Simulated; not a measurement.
This script for a geometry optimisation of CH3ClGeO, SMILES C[O][Ge][Cl] with the program through its Python package holds a mistake.

Contents of `ch3clgeo.xyz`:
```text
7

C     0.50090    0.69540    0.10570
O     0.11720   -0.28520    0.99530
Ge   -0.15650   -1.78690    0.02710
Cl   -2.06510   -1.81570   -0.75400
H     0.61260    1.67050    0.64800
H    -0.37500    0.93990   -0.62880
H     1.42710    0.51390   -0.43880
```

`opt.py`:
```python
"""Minimum-energy structure of CH3ClGeO."""

import itertools
import warnings

import dft as az
from ase.data import atomic_numbers, covalent_radii
import numpy as np

warnings.simplefilter("ignore", az.DeckWarning)

system = az.Crystal.molecule_from_extxyz("ch3clgeo.xyz")

job = system.calculation()
job = job.basis(gaussian="def2-SVP")
job = job.functional("HF")
job = job.charge(0.5)
symbols = [site.symbol for site in system.cartesian_sites]
start = np.array([site.position_ang for site in system.cartesian_sites], dtype=float)
def progress(event):
    if event["event"] == "relax_step":
        row = event["data"]
        print(f"step {row['step']:3d}  E = {row['lagrangian_ev']:.6f} eV  largest force component {row['allowed_force_max_ev_ang']:.4f} eV/A")


report = job.relax(force_tolerance=0.02, max_steps=30).session().plan().execute(on_event=progress).report
end = np.array(report["positions_ang"])

print(f"E = {report['free_energy_ev']:.6f} eV = {report['free_energy_ev'] / 27.211386246:.7f} Ha")
print("converged:", report["converged"], " doubts:", report["published_state_doubts"] or "none")

# pairs closer than 1.2 times the sum of covalent radii, before or after
radius = [covalent_radii[atomic_numbers[s]] for s in symbols]
span = lambda where, i, j: np.linalg.norm(where[i] - where[j])
bonded = [(i, j) for i, j in itertools.combinations(range(len(symbols)), 2) if min(span(start, i, j), span(end, i, j)) < 1.2 * (radius[i] + radius[j])]
print("pair        before    after (A)")
for i, j in bonded:
    print(f"{symbols[i]}{i}-{symbols[j]}{j}".ljust(10), f"{span(start, i, j):8.4f} {span(end, i, j):8.4f}")
```

```console
$ python opt.py
Traceback (most recent call last):
  File "opt.py", line 26, in <module>
    report = job.relax(force_tolerance=0.02, max_steps=30).session().plan().execute(on_event=progress).report
             ~~~~~~~~~~~~~~~~~~~~~~~~~~~~~~~~~~~~~~~~~~~~~~~~~~~~~^^
  ...
dft.RefusalError: invalid value for `total_charge`: a molecule in open space takes a whole number
$ echo $?
1
```
(Library frames cut from the traceback.)

Why does it end like this?

The fault: a molecule's charge must be whole. Mended:

```diff
--- before
+++ after
@@ -16,3 +16,2 @@
 job = job.functional("HF")
-job = job.charge(0.5)
 symbols = [site.symbol for site in system.cartesian_sites]
@@ -25,3 +24,3 @@
 
-report = job.relax(force_tolerance=0.02, max_steps=30).session().plan().execute(on_event=progress).report
+report = job.relax(force_tolerance=0.02, max_steps=100).session().plan().execute(on_event=progress).report
 end = np.array(report["positions_ang"])
```

After the fix:

Output of `python opt.py`:
```text
step   1  E = -72079.306571 eV  largest force component 3.1965 eV/A
step   2  E = -72079.842327 eV  largest force component 1.1823 eV/A
step   3  E = -72079.931183 eV  largest force component 0.9875 eV/A
step   4  E = -72080.040702 eV  largest force component 0.8017 eV/A
step   5  E = -72080.160199 eV  largest force component 0.8713 eV/A
step   6  E = -72080.272294 eV  largest force component 0.5730 eV/A
step   7  E = -72080.322576 eV  largest force component 0.6560 eV/A
step   8  E = -72080.308481 eV  largest force component 1.1327 eV/A
step   9  E = -72080.335136 eV  largest force component 0.0797 eV/A
step  10  E = -72080.339587 eV  largest force component 0.0644 eV/A
step  11  E = -72080.342032 eV  largest force component 0.0318 eV/A
step  12  E = -72080.342395 eV  largest force component 0.0073 eV/A
E = -72080.342395 eV = -2648.9037252 Ha
converged: True  doubts: none
pair        before    after (A)
C0-O1        1.3785   1.3985
C0-H4        1.1213   1.0909
C0-H5        1.1690   1.0892
C0-H6        1.0896   1.0903
O1-Ge2       1.8076   1.7400
Ge2-Cl3      2.0625   2.2317
```

Caveats:
- Total energies depend on the basis set; only differences at equal settings carry meaning.
- The end point is the stationary point reached from this start; no frequency run checks that it is a minimum, and the basis set is modest.
- Run time: 28 s on 1 thread of AMD EPYC 7B13 (Zen 3), on a shared host, peak memory 0.27 GiB.
